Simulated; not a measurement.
# C4H6O (Cyclobutanone) at PBE/def2-SVP

Aim: the electronic atomisation energy of C4H6O (Cyclobutanone) at PBE/def2-SVP, from 4 runs. 

The calculation is run with an electronic-structure code.

53 further runs of the same task are left out: 53 set aside as unsound or not needed. Runs told in other sessions of the task aren't counted.

### 1 Starting point

C4H6O has 11 atoms, charge 0, and is taken as a singlet. As SMILES, `O=C1CCC1`. The coordinates come from a PBE0-D4/def2-TZVP relaxation.

Bond lengths: O1–C2 1.193 Å, C2–C3 1.525 Å, C3–C4 1.548 Å, C2–C5 1.525 Å, C4–C5 1.548 Å, C3–H6 1.092 Å, C3–H7 1.092 Å, C4–H8 1.089 Å, C4–H9 1.089 Å, C5–H10 1.092 Å, C5–H11 1.092 Å. Some angles: O1–C2–C3 133.7°, O1–C2–C5 133.7°, C3–C2–C5 92.5°, C2–C3–C4 88.3°, C3–C4–C5 90.8°, C2–C5–C4 88.3°, C2–C3–H6 113.5°, C2–C3–H7 113.4°, C4–C3–H6 116.2°, C4–C3–H7 116.2°.

### 2 The energy at PBE/def2-SVP

Input file in.yaml:

```yaml
crystal:
  periodic: [false, false, false]
  atoms:
    - symbol: O
      position_ang: [-1.126370, 1.741670, -1.093030]
    - symbol: C
      position_ang: [-0.553260, 0.855870, -0.537160]
    - symbol: C
      position_ang: [0.070030, 0.708410, 0.847190]
    - symbol: C
      position_ang: [0.474970, -0.735180, 0.461440]
    - symbol: C
      position_ang: [-0.163630, -0.563250, -0.938330]
    - symbol: H
      position_ang: [-0.651360, 0.806310, 1.661710]
    - symbol: H
      position_ang: [0.889750, 1.406740, 1.031170]
    - symbol: H
      position_ang: [1.550220, -0.907740, 0.443640]
    - symbol: H
      position_ang: [0.009740, -1.507550, 1.072400]
    - symbol: H
      position_ang: [0.520610, -0.601920, -1.789070]
    - symbol: H
      position_ang: [-1.020700, -1.203350, -1.159980]
basis:
  gaussian:
    orbitals: def2-SVP
accuracy: high
hamiltonian:
  xc: pbe
output: {orbitals: {seedname: orbitals}}
```

Command:

```sh
dft run in.yaml --threads 1 --pin off --max-ram 3480MiB --events-out events.jsonl --progress --plain --runs-dir runs
```

Standard output:

```text
Warning: RAYON_NUM_THREADS=1 ignored (pool sized by the plan → 1); use --threads N
Functional definition: PBE
  name "PBE"
  parameter kappa = 0.804
  parameter beta = 0.06672455060314922
  exchange = pbe_x(kappa = kappa, mu = beta*pi^2/3)
  correlation = pbe_c(beta = beta)
2457 factors; integrals over basis functions are off by at most 3.4e-9 eV
mean field evaluation 1: about -6269.9433 eV, gradient 6.3e1 eV
mean field evaluation 2: about -6258.4590 eV, gradient 9.4e1 eV
mean field evaluation 4: about -6279.4269 eV, gradient 1.0e1 eV
mean field evaluation 8: about -6279.6248 eV, gradient 8.5e-2 eV
mean field evaluation 16: about -6279.6248 eV, gradient 2.4e-6 eV
mean field -6279.62479689 eV, -230.7719548033 hartree, gradient 9.1e-9 eV, S^2 0.000000; 0 other end points of the search recorded, 0 dependent functions left out
reference -6279.62479994 eV, -230.7719549151 hartree; 19, 19 occupied and 81, 81 virtual orbitals, 2457 factors
Total energy: -6279.62479994 eV, -230.7719549151 hartree
```

Run time: 10 s. Hardware: 1 thread of Arm Neoverse V1, shared host; peak memory 0.29 GiB.

### 3 The C atom

Input file in.yaml:

```yaml
crystal:
  periodic: [false, false, false]
  atoms:
    - {symbol: C, position_ang: [0.000000, 0.000000, 0.000000]}
basis:
  gaussian: {orbitals: def2-SVP}
magnetization: {spin_polarized: true, initial_magnetization: 2}
hamiltonian: {xc: {name: PBE}}
accuracy: high
```

Run the same way, it converges to -37.75124 Eh (log not shown).

### 4 The H atom, same level

Input file molecule.yaml:

```yaml
crystal:
  periodic: [false, false, false]
  atoms:
    - {symbol: H, position_ang: [0.000000, 0.000000, 0.000000]}
basis:
  gaussian:
    orbitals: def2-SVP
magnetization:
  spin_polarized: true
  initial_magnetization: 1
hamiltonian:
  xc: pbe
accuracy: high
```

Run the same way, it converges to -0.49863 Eh (log not shown).

### 5 The O atom at the same level

Input file in.yaml:

```yaml
basis:
  gaussian:
    orbitals: def2-SVP
crystal:
  periodic: [false, false, false]
  atoms:
    - {symbol: O, position_ang: [0.000000, 0.000000, 0.000000]}
total_charge: 0
magnetization:
  spin_polarized: true
  initial_magnetization: 2
hamiltonian:
  xc: {name: PBE}
accuracy: high
```

Run the same way, it converges to -74.91467 Eh (log not shown).

### 6 Outcome

Level: PBE/def2-SVP.

| quantity | value |
| --- | --- |
| molecule: total energy | -230.77195 Eh |
| molecule: HOMO energy | -5.45 eV |
| molecule: LUMO energy | -1.57 eV |
| molecule: HOMO–LUMO gap | 3.88 eV |
| C atom: total energy | -37.75124 Eh |
| C atom: ⟨S²⟩ | 2.002 |
| H atom: total energy | -0.49863 Eh |
| H atom: ⟨S²⟩ | 0.750 |
| O atom: total energy | -74.91467 Eh |
| O atom: ⟨S²⟩ | 2.002 |
| electronic atomisation energy | 50.629 eV |

Taking the molecule apart into free atoms costs 50.63 eV (1168 kcal/mol), before zero-point energy and without spin-orbit coupling.
